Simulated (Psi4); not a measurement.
# H2 (hydrogen) at B3LYP/aug-cc-pVTZ

Aim: the vertical singlet–triplet gap of H2 (hydrogen) at B3LYP/aug-cc-pVTZ, from 2 runs. 

The calculation is run with Psi4 1.11.

9 further runs of the same task are left out: 7 that didn't finish, 2 set aside as unsound or not needed.

## (1) The structure to begin with

The species is H2 (2 atoms), meant as a singlet with charge 0. SMILES: `[H][H]`. Geometry: relaxed at PBE0-D4/def2-TZVP.

Bond lengths: H1–H2 0.746 Å.

## (2) Energy and gradient at B3LYP/aug-cc-pVTZ

h2.xyz reads:

```xyz
2
H2
H      0.319300    -0.099200     0.165500
H     -0.319300     0.099200    -0.165500
```

calc.py reads:

```python
import psi4

psi4.set_memory(1600000000)
psi4.set_num_threads(1)
psi4.set_output_file('h2.out', False)

with open('h2.xyz') as f:
    atoms = ''.join(f.readlines()[2:])
m = psi4.geometry('0 1\n' + atoms + 'symmetry c1')

psi4.set_options({
    'basis': 'aug-cc-pVTZ',
    'reference': 'rks',
    'puream': True,
    'e_convergence': 1e-09,
    'd_convergence': 1e-08,
    'scf_type': 'pk',
    'dft_radial_points': 99,
    'dft_spherical_points': 590,
})

result, w = psi4.gradient("b3lyp", return_wfn=True)
print('gradient / Eh bohr^-1')
print(result.np.round(6))
print(f'energy = {w.energy():.10f} Eh')
```

Launch:

```
$ python calc.py
```

h2.out:

```text
Psi4 1.11 release

gradient() will perform analytic gradient computation.

   => Loading Basis Set <=

    Name: AUG-CC-PVTZ
    Role: ORBITAL
    Keyword: BASIS

         ---------------------------------------------------------
                                   SCF
                              RKS Reference
                        1 Threads,   1525 MiB Core
         ---------------------------------------------------------

  ==> Geometry <==

    Molecular point group: c1
    Full point group: D_inf_h

    Geometry (in Angstrom), charge = 0, multiplicity = 1:

       Center              X                  Y                   Z               Mass
    ------------   -----------------  -----------------  -----------------  -----------------
         H            0.373072888321     0.000000000000     0.000000000000     1.007825032230
         H           -0.373072888321    -0.000000000000     0.000000000000     1.007825032230

  Running in c1 symmetry.

  Rotational constants: A = ************  B =     60.08886  C =     60.08886 [cm^-1]
  Rotational constants: A = ************  B = 1801418.77025  C = 1801418.77025 [MHz]
  Nuclear repulsion =    0.709214241018519

  Charge       = 0
  Multiplicity = 1
  Electrons    = 2
  Nalpha       = 1
  Nbeta        = 1

  ==> Algorithm <==

  SCF Algorithm Type is PK.
  DIIS enabled.
  MOM disabled.
  Fractional occupation disabled.
  Guess Type is SAD.
  Energy threshold   = 1.00e-09
  Density threshold  = 1.00e-08
  Integral threshold = 1.00e-12

  ==> Primary Basis <==

  Basis Set: AUG-CC-PVTZ
    Blend: AUG-CC-PVTZ
    Number of shells: 18
    Number of basis functions: 46
    Number of Cartesian functions: 50
    Spherical Harmonics?: true
    Max angular momentum: 2

  ==> DFT Potential <==

   => LibXC <=

    Version 7.1.2

   => Composite Functional: B3LYP <=

    B3LYP Hyb-GGA Exchange-Correlation Functional

    Deriv               =              1
    GGA                 =           TRUE
    Meta                =          FALSE

    Exchange Hybrid     =           TRUE
    MP2 Hybrid          =          FALSE

   => Exchange Functionals <=

    0.0800   Slater exchange
    0.7200         Becke 88

   => Exact (HF) Exchange <=

    0.2000               HF

   => Correlation Functionals <=

    0.1900   Vosko, Wilk & Nusair (VWN5_RPA)
    0.8100   Lee, Yang & Parr

   => LibXC Density Thresholds  <==

    XC_HYB_GGA_XC_B3LYP:  1.00E-15

   => Molecular Quadrature <=

    Radial Scheme          =       TREUTLER
    Pruning Scheme         =           NONE
    Nuclear Scheme         =       TREUTLER

    Blocking Scheme        =         OCTREE
    BS radius alpha        =              1
    Pruning alpha          =              1
    Radial Points          =             99
    Spherical Points       =            590
    Total Points           =         114122
    Total Blocks           =            906
    Max Points             =            256
    Max Functions          =             46
    Weights Tolerance      =       1.00E-15

  ==> Integral Setup <==

  Using in-core PK algorithm.
   Calculation information:
      Number of atoms:                   2
      Number of AO shells:              18
      Number of primitives:             22
      Number of atomic orbitals:        50
      Number of basis functions:        46

      Integral cutoff                 1.00e-12
      Number of threads:                 1

  Performing in-core PK
  Using 1169642 doubles for integral storage.
  We computed 14706 shell quartets total.
  Whereas there are 14706 unique shell quartets.

  ==> DiskJK: Disk-Based J/K Matrices <==

    J tasked:                  Yes
    K tasked:                  Yes
    wK tasked:                  No
    Memory [MiB]:              986
    Schwarz Cutoff:          1E-12

  Cached 100.0% of DFT collocation blocks in 0.154 [GiB].

  Minimum eigenvalue in the overlap matrix is 5.5827388003E-05.
  Reciprocal condition number of the overlap matrix is 1.1170909421E-05.
    Using symmetric orthogonalization.

  ==> Pre-Iterations <==

  SCF Guess: Superposition of Atomic Densities via on-the-fly atomic UHF (no occupation information).

   -------------------------
    Irrep   Nso     Nmo
   -------------------------
     A         46      46
   -------------------------
    Total      46      46
   -------------------------

  ==> Iterations <==

                        Total Energy        Delta E     RMS |[F,P]|

   @RKS iter SAD:    -0.93192238990299   -9.31922e-01   0.00000e+00
   @RKS iter   1:    -1.17308101390190   -2.41159e-01   2.12996e-03 DIIS/ADIIS
   @RKS iter   2:    -1.17967149613742   -6.59048e-03   4.61246e-04 DIIS/ADIIS
   @RKS iter   3:    -1.18001672461036   -3.45228e-04   5.00794e-06 DIIS
   @RKS iter   4:    -1.18001676376845   -3.91581e-08   8.03819e-08 DIIS
   @RKS iter   5:    -1.18001676378971   -2.12692e-11   2.49148e-09 DIIS
  Energy and wave function converged.

  ==> Post-Iterations <==

   Electrons on quadrature grid:
      Ntotal   =    2.0000000019 ; deviation = 1.944e-09

    Orbital Energies [Eh]
    ---------------------

    Doubly Occupied:

       1A     -0.433403

    Virtual:

       2A      0.014595     3A      0.019350     4A      0.106165
       5A      0.114664     6A      0.114664     7A      0.218388
       8A      0.234597     9A      0.234597    10A      0.316957
      11A      0.334637    12A      0.606271    13A      0.650900
      14A      0.650900    15A      0.754528    16A      0.754528
      17A      0.763815    18A      0.763815    19A      0.770151
      20A      0.916229    21A      0.923059    22A      0.923059
      23A      0.936920    24A      0.936920    25A      1.329683
      26A      1.744189    27A      1.744189    28A      1.959111
      29A      2.305302    30A      2.619529    31A      3.302691
      32A      3.302691    33A      3.324162    34A      3.324162
      35A      3.825476    36A      4.112411    37A      4.112411
      38A      4.121991    39A      4.121991    40A      4.203976
      41A      4.203976    42A      4.870237    43A      5.427821
      44A      5.427821    45A      5.613120    46A      6.666416

    Final Occupation by Irrep:
              A
    DOCC [     1 ]
    NA   [     1 ]
    NB   [     1 ]

  @RKS Final Energy:    -1.18001676378971

   => Energetics <=

    Nuclear Repulsion Energy =              0.7092142410185193
    One-Electron Energy =                  -2.4973105986666395
    Two-Electron Energy =                   1.1806116044328818
    DFT Exchange-Correlation Energy =      -0.5725320105744762
    Empirical Dispersion Energy =           0.0000000000000000
    VV10 Nonlocal Energy =                  0.0000000000000000
    Total Energy =                         -1.1800167637897148

Computation Completed

Properties will be evaluated at   0.000000,   0.000000,   0.000000 [a0]

Properties computed using the SCF density matrix

 Multipole Moments:

 ------------------------------------------------------------------------------------
     Multipole            Electronic (a.u.)      Nuclear  (a.u.)        Total (a.u.)
 ------------------------------------------------------------------------------------

 L = 1.  Multiply by 2.5417464519 to convert [e a0] to [Debye]
 Dipole X            :          0.0000000            0.0000000            0.0000000
 Dipole Y            :          0.0000000            0.0000000            0.0000000
 Dipole Z            :          0.0000000            0.0000000            0.0000000
 Magnitude           :                                                    0.0000000

 ------------------------------------------------------------------------------------

	total time  =          1 seconds =       0.02 minutes

         ------------------------------------------------------------
                                   SCF GRAD
         ------------------------------------------------------------

  ==> Geometry <==

    Molecular point group: c1
    Full point group: D_inf_h

    Geometry (in Angstrom), charge = 0, multiplicity = 1:

       Center              X                  Y                   Z               Mass
    ------------   -----------------  -----------------  -----------------  -----------------
         H            0.373072888321     0.000000000000     0.000000000000     1.007825032230
         H           -0.373072888321    -0.000000000000     0.000000000000     1.007825032230

  Nuclear repulsion =    0.709214241018519

  ==> Basis Set <==

  Basis Set: AUG-CC-PVTZ
    Blend: AUG-CC-PVTZ
    Number of shells: 18
    Number of basis functions: 46
    Number of Cartesian functions: 50
    Spherical Harmonics?: true
    Max angular momentum: 2

  ==> DirectJKGrad: Integral-Direct SCF Gradients <==

    Gradient:                    1
    J tasked:                  Yes
    K tasked:                  Yes
    wK tasked:                  No
    Integrals threads:           1
    Schwarz Cutoff:          1E-12

  ==> DFT Potential <==

   => LibXC <=

    Version 7.1.2

   => Composite Functional: B3LYP <=

    B3LYP Hyb-GGA Exchange-Correlation Functional

    Deriv               =              1
    GGA                 =           TRUE
    Meta                =          FALSE

    Exchange Hybrid     =           TRUE
    MP2 Hybrid          =          FALSE

   => Exchange Functionals <=

    0.0800   Slater exchange
    0.7200         Becke 88

   => Exact (HF) Exchange <=

    0.2000               HF

   => Correlation Functionals <=

    0.1900   Vosko, Wilk & Nusair (VWN5_RPA)
    0.8100   Lee, Yang & Parr

   => LibXC Density Thresholds  <==

    XC_HYB_GGA_XC_B3LYP:  1.00E-15

   => Molecular Quadrature <=

    Radial Scheme          =       TREUTLER
    Pruning Scheme         =           NONE
    Nuclear Scheme         =       TREUTLER

    Blocking Scheme        =         OCTREE
    BS radius alpha        =              1
    Pruning alpha          =              1
    Radial Points          =             99
    Spherical Points       =            590
    Total Points           =         114122
    Total Blocks           =            906
    Max Points             =            256
    Max Functions          =             46
    Weights Tolerance      =       1.00E-15

  -Total Gradient:
     Atom            X                  Y                   Z
    ------   -----------------  -----------------  -----------------
       1        0.002284179390     0.000000000000     0.000000000000
       2       -0.002284179390     0.000000000000     0.000000000000

	total time  =          0 seconds =       0.00 minutes
```

Standard output:

```text
gradient / Eh bohr^-1
[[ 0.002284  0.        0.      ]
 [-0.002284  0.        0.      ]]
energy = -1.1800167638 Eh
```

It took 1.7 s on 1 thread of AMD EPYC 9R45 (Zen 5), shared host; peak memory 0.36 GiB.

[end of part 1 of 2]
